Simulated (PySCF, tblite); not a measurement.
# 1-methylazulene: geometry, infrared bands, NMR shifts, spin-spin couplings and electronic excitations

Wanted: the infrared bands, NMR shifts, spin-spin couplings and electronic excitations of 1-methylazulene (`Cc1ccc2cccccc1-2`), by calculation.

Computed with tblite 0.8.0 and PySCF 2.14.0, with density-fitted response routines of our own, on a single molecule in the gas phase. Atoms are numbered from 0 throughout.

**1. Starting geometry**

21 atoms, charge 0, multiplicity 1; geometry from: force field or distance geometry start.

Bonds of the start (Å): C0–C1 1.48, C1–C2 1.39, C2–C3 1.37, C3–C4 1.39, C4–C5 1.38, C5–C6 1.38, C6–C7 1.38, C7–C8 1.40, C8–C9 1.38, C9–C10 1.38, C10–C1 1.38, C10–C4 1.46, C0–H11 1.11, C0–H12 1.11, C0–H13 1.13, C2–H14 1.12, C3–H15 1.09, C5–H16 1.09, C6–H17 1.10, C7–H18 1.06, C8–H19 1.09, C9–H20 1.07.

**2. Geometry optimisation with GFN2-xTB**

Job settings and geometry (Å):

```
{"job": {"kind": "relax", "xc": "GFN2-xTB", "basis": "xTB"}, "charge": 0, "multiplicity": 1}
C     -2.753200    -0.958100    -0.339500
C     -1.675000     0.041500    -0.162300
C     -1.888200     1.397000     0.029400
C     -0.698600     2.065600     0.162100
C      0.316500     1.120700     0.093800
C      1.658100     1.414100     0.184300
C      2.662900     0.524400     0.523300
C      2.672400    -0.833300     0.272000
C      1.652300    -1.663600    -0.215100
C      0.295000    -1.410700    -0.260500
C     -0.310900    -0.181000    -0.123400
H     -2.412100    -2.003000    -0.215000
H     -3.263800    -0.868900    -1.317700
H     -3.508800    -0.817500     0.490300
H     -2.908800     1.849700     0.044100
H     -0.513800     3.122900     0.338500
H      1.978700     2.432600    -0.012500
H      3.531800     0.934300     1.053900
H      3.600500    -1.300100     0.483900
H      1.951300    -2.632100    -0.604800
H     -0.395200    -2.217800    -0.425000
```

Started as:

```console
$ OMP_NUM_THREADS=2 python probes_run.py task.json out
```

One launch serves the whole session: the jobs run in the order shown.

What it wrote:

```text
step      E/eV     max force
  0    -777.44124    2.297
  1    -777.56885    0.923
  2    -777.62145    0.624
  3    -777.67433    0.556
  4    -777.72766    0.549
  5    -777.76946    0.637
  6    -777.80689    0.591
  7    -777.84044    0.388
  8    -777.87039    0.387
  9    -777.89546    0.413
 10    -777.91606    0.338
 11    -777.93217    0.255
 12    -777.94409    0.199
 13    -777.95249    0.196
 14    -777.95854    0.152
 15    -777.96355    0.161
 16    -777.96803    0.148
 17    -777.97166    0.109
 18    -777.97447    0.113
 19    -777.97676    0.114
 20    -777.97873    0.107
 21    -777.98040    0.095
 22    -777.98204    0.087
 23    -777.98403    0.126
 24    -777.98653    0.131
 25    -777.98924    0.120
 26    -777.99159    0.092
 27    -777.99334    0.092
 28    -777.99468    0.084
 29    -777.99584    0.078
 30    -777.99694    0.066
 31    -777.99792    0.068
 32    -777.99872    0.067
 33    -777.99934    0.057
 34    -777.99992    0.057
 35    -778.00061    0.068
 36    -778.00151    0.087
 37    -778.00249    0.077
 38    -778.00331    0.055
 39    -778.00399    0.064
 40    -778.00469    0.074
 41    -778.00552    0.083
 42    -778.00635    0.062
 43    -778.00705    0.060
 44    -778.00762    0.051
 45    -778.00810    0.059
 46    -778.00847    0.045
 47    -778.00873    0.038
 48    -778.00893    0.036
 49    -778.00916    0.039
 50    -778.00941    0.043
 51    -778.00962    0.033
 52    -778.00976    0.032
 53    -778.00988    0.026
 54    -778.00999    0.024
 55    -778.01011    0.024
 56    -778.01022    0.024
 57    -778.01035    0.027
 58    -778.01051    0.030
 59    -778.01070    0.030
 60    -778.01088    0.030
 61    -778.01107    0.028
 62    -778.01130    0.031
 63    -778.01160    0.041
 64    -778.01190    0.037
 65    -778.01214    0.029
 66    -778.01233    0.029
 67    -778.01252    0.034
 68    -778.01273    0.034
 69    -778.01289    0.030
 70    -778.01300    0.025
 71    -778.01309    0.019
 72    -778.01318    0.020
 73    -778.01329    0.021
 74    -778.01337    0.022
 75    -778.01344    0.025
 76    -778.01353    0.023
 77    -778.01365    0.027
 78    -778.01382    0.030
 79    -778.01397    0.025
 80    -778.01407    0.021
 81    -778.01413    0.018
 82    -778.01418    0.017
 83    -778.01425    0.020
 84    -778.01432    0.019
 85    -778.01439    0.020
 86    -778.01447    0.018
 87    -778.01456    0.022
 88    -778.01470    0.028
 89    -778.01495    0.044
 90    -778.01539    0.059
 91    -778.01617    0.078
 92    -778.01725    0.080
 93    -778.01708    0.234
 94    -778.01888    0.147
 95    -778.02052    0.083
 96    -778.02176    0.105
 97    -778.02344    0.147
 98    -778.02453    0.087
 99    -778.02529    0.208
100    -778.02693    0.045
101    -778.02767    0.038
102    -778.02838    0.144
103    -778.02905    0.052
104    -778.02939    0.046
105    -778.03058    0.098
106    -778.03100    0.061
107    -778.03160    0.044
108    -778.03226    0.106
109    -778.03281    0.043
110    -778.03320    0.039
111    -778.03363    0.047
112    -778.03379    0.037
113    -778.03420    0.050
114    -778.03437    0.027
115    -778.03450    0.027
116    -778.03466    0.029
117    -778.03487    0.032
118    -778.03501    0.029
119    -778.03513    0.024
120    -778.03522    0.022
121    -778.03529    0.024
122    -778.03535    0.023
123    -778.03541    0.017
124    -778.03545    0.017
125    -778.03548    0.012
126    -778.03550    0.009
```

Hardware: 2 threads of Intel Xeon at 2.60GHz, shared host.

The steps of the relaxation: (not every step is listed)

```tsv
step	energy from step 0 (eV)	largest force (eV/Å)
0	0.0000	2.2968
1	-0.1276	0.9234
2	-0.1802	0.6243
3	-0.2331	0.5558
4	-0.2864	0.5490
5	-0.3282	0.6370
6	-0.3656	0.5907
7	-0.3992	0.3877
8	-0.4292	0.3875
19	-0.5355	0.1140
30	-0.5557	0.0658
41	-0.5643	0.0828
52	-0.5685	0.0320
63	-0.5704	0.0414
74	-0.5721	0.0222
85	-0.5732	0.0198
96	-0.5805	0.1051
107	-0.5904	0.0439
118	-0.5938	0.0293
121	-0.5941	0.0235
122	-0.5941	0.0226
123	-0.5942	0.0169
124	-0.5942	0.0169
125	-0.5942	0.0117
126	-0.5943	0.0091
```

Distances of close pairs at the start and the end, largest changes first:

```tsv
bond	before (Å)	after (Å)	change (Å)
C0–H13	1.131	1.087	-0.044
C2–H14	1.117	1.077	-0.040
C4–C10	1.461	1.489	+0.028
C7–H18	1.060	1.084	+0.024
C1–C10	1.383	1.404	+0.021
C2–C3	1.371	1.392	+0.021
C0–H12	1.107	1.091	-0.016
C0–H11	1.106	1.091	-0.016
```

The final coordinates are the input of the step that follows.

**3. Harmonic vibrations with GFN2-xTB**

Job settings and geometry (Å):

```
{"job": {"kind": "ir", "xc": "GFN2-xTB", "basis": "xTB"}, "charge": 0, "multiplicity": 1}
C     -2.773764    -0.967828    -0.388911
C     -1.719481     0.056193    -0.132346
C     -1.940909     1.417951     0.072708
C     -0.730868     2.073173     0.281162
C      0.303992     1.139989     0.213415
C      1.649755     1.410153     0.369839
C      2.723013     0.532255     0.313088
C      2.712830    -0.837192     0.086324
C      1.645154    -1.692895    -0.143333
C      0.289712    -1.397685    -0.206675
C     -0.336852    -0.176851    -0.056789
H     -2.753356    -1.747614     0.373338
H     -2.625295    -1.442951    -1.359403
H     -3.757304    -0.503987    -0.380468
H     -2.908983     1.889475     0.070023
H     -0.608027     3.125195     0.464209
H      1.894079     2.449993     0.561559
H      3.700422     0.973963     0.465414
H      3.688347    -1.310787     0.088840
H      1.904569    -2.734155    -0.293056
H     -0.365953    -2.239452    -0.399409
```

What it wrote:

```text
mode    cm-1     km/mol
  1      98.9      0.22
  2     110.8      0.24
  3     146.4      0.49
  4     223.7      0.54
  5     249.8      1.53
  6     287.8      3.11
  7     378.5      0.02
  8     399.2      0.98
  9     401.5      0.13
 10     485.5      1.32
 11     531.9      2.22
 12     566.0      1.46
 13     639.9      0.13
 14     681.5      0.03
 15     703.4      0.19
 16     733.6     20.88
 17     748.6      3.92
 18     795.0     14.51
 19     840.9      1.13
 20     847.4      2.78
 21     863.3      2.61
 22     919.1      2.17
 23     922.2      0.15
 24     932.7      0.76
 25     962.6     12.02
 26     997.5      0.38
 27    1023.1     12.42
 28    1031.0      4.79
 29    1071.4      0.47
 30    1080.0     12.55
 31    1173.5      3.22
 32    1195.0      2.82
 33    1251.0      0.78
 34    1292.0      0.38
 35    1296.2      0.13
 36    1349.0      6.34
 37    1379.3     20.73
 38    1400.5      1.13
 39    1414.2      2.14
 40    1442.3     23.04
 41    1467.3      2.11
 42    1485.6      3.88
 43    1492.6      2.68
 44    1531.5     12.24
 45    1538.4      3.55
 46    1592.2    115.60
 47    1597.5      2.17
 48    2985.1     35.84
 49    2998.9     29.20
 50    3029.3     18.93
 51    3034.7      5.20
 52    3039.8     32.76
 53    3040.6      9.29
 54    3051.4     86.09
 55    3058.9     56.28
 56    3113.7     41.29
 57    3134.6     57.83
```

Which atoms move in the most intense modes:

```tsv
cm⁻¹	km/mol	atoms
1592	115.6	C9 26 %, C5 21 %, C10 20 %, C4 15 %
2985	35.8	H12 49 %, H11 42 %
2999	29.2	H11 51 %, H12 44 %
3040	32.8	H20 50 %, H13 19 %, H18 11 %
3051	86.1	H17 41 %, H19 31 %, H20 17 %
3059	56.3	H17 32 %, H19 30 %, H18 21 %
3114	41.3	H14 84 %
3135	57.8	H15 84 %
```

**4. Geometry optimisation at PBE0-D3(BJ)/def2-SVP**

Job settings and geometry (Å):

```
{"job": {"xc": "PBE0", "basis": "def2-SVP", "d3": "d3bj", "grid": 1, "shake": 0.01, "kind": "geom"}, "charge": 0, "multiplicity": 1}
C     -2.753350    -0.993380    -0.384730
C     -1.725160     0.051670    -0.134500
C     -1.961110     1.415630     0.064060
C     -0.697640     2.075430     0.277640
C      0.301180     1.133310     0.202860
C      1.645850     1.414970     0.367450
C      2.732590     0.530260     0.313330
C      2.728290    -0.831740     0.081270
C      1.643330    -1.687490    -0.123980
C      0.287020    -1.400120    -0.196650
C     -0.345720    -0.179770    -0.047960
H     -2.747550    -1.746700     0.380040
H     -2.653580    -1.432740    -1.369000
H     -3.773990    -0.501220    -0.373460
H     -2.913430     1.878710     0.070280
H     -0.608550     3.139250     0.471680
H      1.896020     2.461110     0.559500
H      3.691160     0.979800     0.471240
H      3.686200    -1.318620     0.091130
H      1.879630    -2.727250    -0.288140
H     -0.382340    -2.238840    -0.409050
```

What it wrote:

```text
step   0  E = -424.35995515  max force = 0.049762
step   1  E = -424.36643393  max force = 0.006298
step   2  E = -424.36657815  max force = 0.002202
step   3  E = -424.36656916  max force = 0.002245
step   4  E = -424.36662790  max force = 0.000456
step   5  E = -424.36662655  max force = 0.000589
step   6  E = -424.36663139  max force = 0.000174
optimisation converged
```

Wall time 90 s (2 threads of Intel Xeon at 2.60GHz, shared host); peak memory 1.2 GiB.

The steps of the relaxation:

```tsv
step	energy from step 0 (eV)	largest force component (eV/Å)
0	0.0000	2.5589
1	-0.1763	0.3239
2	-0.1802	0.1132
3	-0.1800	0.1154
4	-0.1816	0.0234
5	-0.1815	0.0303
6	-0.1817	0.0089
```

Distances of close pairs at the start and the end, largest changes first:

```tsv
bond	before (Å)	after (Å)	change (Å)
C2–C3	1.441	1.403	-0.038
C0–H13	1.133	1.099	-0.034
C2–H14	1.059	1.092	+0.033
C0–H11	1.073	1.103	+0.029
C3–C4	1.375	1.402	+0.027
C6–H17	1.070	1.094	+0.023
C0–H12	1.082	1.103	+0.021
C7–H18	1.075	1.095	+0.020
```

The next job starts from the end point, and lists it.

```tsv
at the end point	value
point group (found at 0.08 Å tolerance)	C1
rotational constants (GHz, main isotopes)	2.093, 0.993, 0.676
dipole moment (D)	0.85
```

**5. NMR shieldings: PBE0/pcSseg-1**

Job settings and geometry (Å):

```
{"job": {"kind": "nmr", "xc": "PBE0", "basis": "pcSseg-1"}, "charge": 0, "multiplicity": 1}
C     -2.926319    -1.192975    -0.359633
C     -1.871920    -0.163512    -0.119632
C     -2.083279     1.212603     0.077580
C     -0.863760     1.879396     0.267863
C      0.169163     0.933671     0.195905
C      1.527544     1.197941     0.336354
C      2.606781     0.314426     0.277913
C      2.591290    -1.065167     0.060051
C      1.513059    -1.924648    -0.153690
C      0.150271    -1.617958    -0.203404
C     -0.479404    -0.388570    -0.054893
H     -2.874029    -2.016681     0.371410
H     -2.842533    -1.645164    -1.362399
H     -3.929417    -0.750213    -0.282980
H     -3.066632     1.688362     0.081800
H     -0.728421     2.946112     0.444114
H      1.779942     2.248692     0.517727
H      3.594884     0.761088     0.420414
H      3.575438    -1.545359     0.056189
H      1.768038    -2.977869    -0.301120
H     -0.516599    -2.467895    -0.385371
```

With the program's defaults for keys left out, this is: GIAO PBE0/pcSseg-1 NMR shielding, non-relativistic, gas phase.

What it wrote:

```text
coarse grid: 18152 points
cycle   1  E = -424.4712107971  dE =  1.895e+00  |g| = 4.047e-01  |ddm| = 4.824e+00
cycle   2  E = -424.4493200597  dE =  2.189e-02  |g| = 4.911e-01  |ddm| = 1.236e+00
cycle   3  E = -424.5090034797  dE = -5.968e-02  |g| = 1.981e-01  |ddm| = 7.617e-01
cycle   4  E = -424.5213144282  dE = -1.231e-02  |g| = 3.666e-02  |ddm| = 2.523e-01
cycle   5  E = -424.5216718179  dE = -3.574e-04  |g| = 1.400e-02  |ddm| = 5.396e-02
cycle   6  E = -424.5217175902  dE = -4.577e-05  |g| = 3.349e-03  |ddm| = 1.485e-02
cycle   7  E = -424.5217203082  dE = -2.718e-06  |g| = 6.055e-04  |ddm| = 3.653e-03
final grid: 177008 points
cycle   8  E = -424.5873346143  dE = -4.817e-05  |g| = 7.964e-03  |ddm| = 7.006e-02
cycle   9  E = -424.5873337598  dE =  8.545e-07  |g| = 8.242e-03  |ddm| = 2.091e-02
cycle  10  E = -424.5873517155  dE = -1.796e-05  |g| = 1.683e-03  |ddm| = 1.142e-02
cycle  11  E = -424.5873525128  dE = -7.973e-07  |g| = 4.862e-04  |ddm| = 2.293e-03
cycle  12  E = -424.5873525785  dE = -6.569e-08  |g| = 1.833e-04  |ddm| = 6.979e-04
cycle  13  E = -424.5873525873  dE = -8.787e-09  |g| = 4.039e-05  |ddm| = 2.258e-04
cycle  14  E = -424.5873525877  dE = -3.977e-10  |g| = 1.614e-05  |ddm| = 5.850e-05
converged SCF energy = -424.5873525877

GIAO shielding tensors (ppm)
atom      isotropic    diamagn.    paramagn.     s11        s22        s33       span
  0 C      169.750     244.285     -74.535    158.887    163.491    186.871     27.983
  1 C       54.998     262.505    -207.507    -17.680     29.280    153.394    171.073
  2 C       39.363     253.900    -214.537    -50.361     23.361    145.089    195.450
  3 C       63.940     251.183    -187.243    -13.862     51.928    153.754    167.616
  4 C       40.243     255.831    -215.588    -51.763     19.090    153.402    205.165
  5 C       40.794     250.608    -209.814    -60.794     29.659    153.518    214.312
  6 C       57.981     255.679    -197.698    -47.761     59.206    162.499    210.260
  7 C       39.729     254.699    -214.970    -77.416     35.772    160.831    238.247
  8 C       59.008     255.200    -196.192    -46.443     60.639    162.828    209.271
  9 C       43.787     253.198    -209.411    -60.968     30.492    161.836    222.803
 10 C       44.108     255.201    -211.093    -47.731     23.669    156.385    204.116
 11 H       28.409      28.134       0.275     22.812     27.578     34.838     12.026
 12 H       28.447      27.895       0.552     23.248     26.911     35.182     11.934
 13 H       28.580      26.697       1.883     22.557     28.322     34.862     12.305
 14 H       23.300      32.302      -9.002     19.498     23.605     26.798      7.299
 15 H       23.723      32.638      -8.915     19.208     25.453     26.507      7.299
 16 H       22.927      31.227      -8.299     16.957     23.330     28.496     11.539
 17 H       24.038      28.684      -4.646     18.746     25.450     27.918      9.172
 18 H       23.441      27.999      -4.558     18.370     24.169     27.785      9.414
 19 H       23.968      29.243      -5.274     18.485     25.276     28.144      9.659
 20 H       22.865      32.853      -9.988     16.543     22.424     29.627     13.084
```

Wall time 36 s (2 threads of Intel Xeon at 2.60GHz, shared host); peak memory 1.9 GiB.

Shifts follow as δ = σ(reference) − σ, with reference shieldings (ppm) from runs at the same level and on the same kind of geometry: ¹H TMS 31.27, ¹³C TMS 184.4. The references are single molecules in the gas phase. Atoms listed in one row are averaged.

```tsv
atoms	environment	σ (ppm)	δ (ppm)	δ scaled to CDCl3
C2	aromatic CH	39.4	145.0	140.3
C7	aromatic CH	39.7	144.7	140.0
C4	substituted aromatic carbon	40.2	144.2	139.5
C5	aromatic CH	40.8	143.6	138.9
C9	aromatic CH	43.8	140.6	136.0
C10	substituted aromatic carbon	44.1	140.3	135.7
C1	substituted aromatic carbon	55.0	129.4	125.2
C6	aromatic CH	58.0	126.4	122.3
C8	aromatic CH	59.0	125.4	121.3
C3	aromatic CH	63.9	120.5	116.5
C0	methyl carbon on an aromatic ring	169.7	14.7	13.7
H20	hydrogen on an aromatic CH	22.86	8.40	8.18
H16	hydrogen on an aromatic CH	22.93	8.34	8.12
H14	hydrogen on an aromatic CH	23.30	7.97	7.77
H18	hydrogen on an aromatic CH	23.44	7.83	7.63
H15	hydrogen on an aromatic CH	23.72	7.54	7.37
H19	hydrogen on an aromatic CH	23.97	7.30	7.13
H17	hydrogen on an aromatic CH	24.04	7.23	7.07
H11, H12, H13	hydrogen on a methyl carbon on an aromatic ring	28.48	2.79	2.86
```

The scaled column applies a straight-line fit of computed shieldings to shifts measured in CDCl3 (root-mean-square error 0.21 ppm for H, 2.0 ppm for C).

The run also stored atomic charges by several schemes (e):

```tsv
atoms	Mulliken	IAO	Hirshfeld	ESP fit
C0	-0.12	-0.42	-0.12	-0.50
C1	-0.28	-0.03	-0.02	0.03
C2	-0.06	-0.14	-0.05	-0.08
C3	-0.04	-0.21	-0.09	-0.49
C4	-0.17	0.00	-0.01	0.16
C5	0.02	-0.10	-0.02	-0.11
C6	-0.10	-0.18	-0.06	-0.21
C7	-0.08	-0.11	-0.03	-0.05
C8	-0.08	-0.18	-0.06	-0.22
C9	-0.03	-0.10	-0.02	-0.10
C10	-0.08	-0.02	-0.01	0.06
```

Mayer bond orders: C0–C1 1.11, C1–C2 1.40, C2–C3 1.37, C3–C4 1.37, C4–C5 1.39, C5–C6 1.43, C6–C7 1.43, C7–C8 1.44, C8–C9 1.43, C9–C10 1.43, C10–C1 1.32, C10–C4 1.02.

Ring of atoms C1, C2, C3, C4, C10: NICS(0) -17.9, NICS(1) -19.2, NICS(1)zz -49.5 ppm (means of both faces).

Ring of atoms C4, C5, C6, C7, C8, C9, C10: NICS(0) -5.4, NICS(1) -8.2, NICS(1)zz -19.9 ppm (means of both faces).

[end of part 1 of 2]
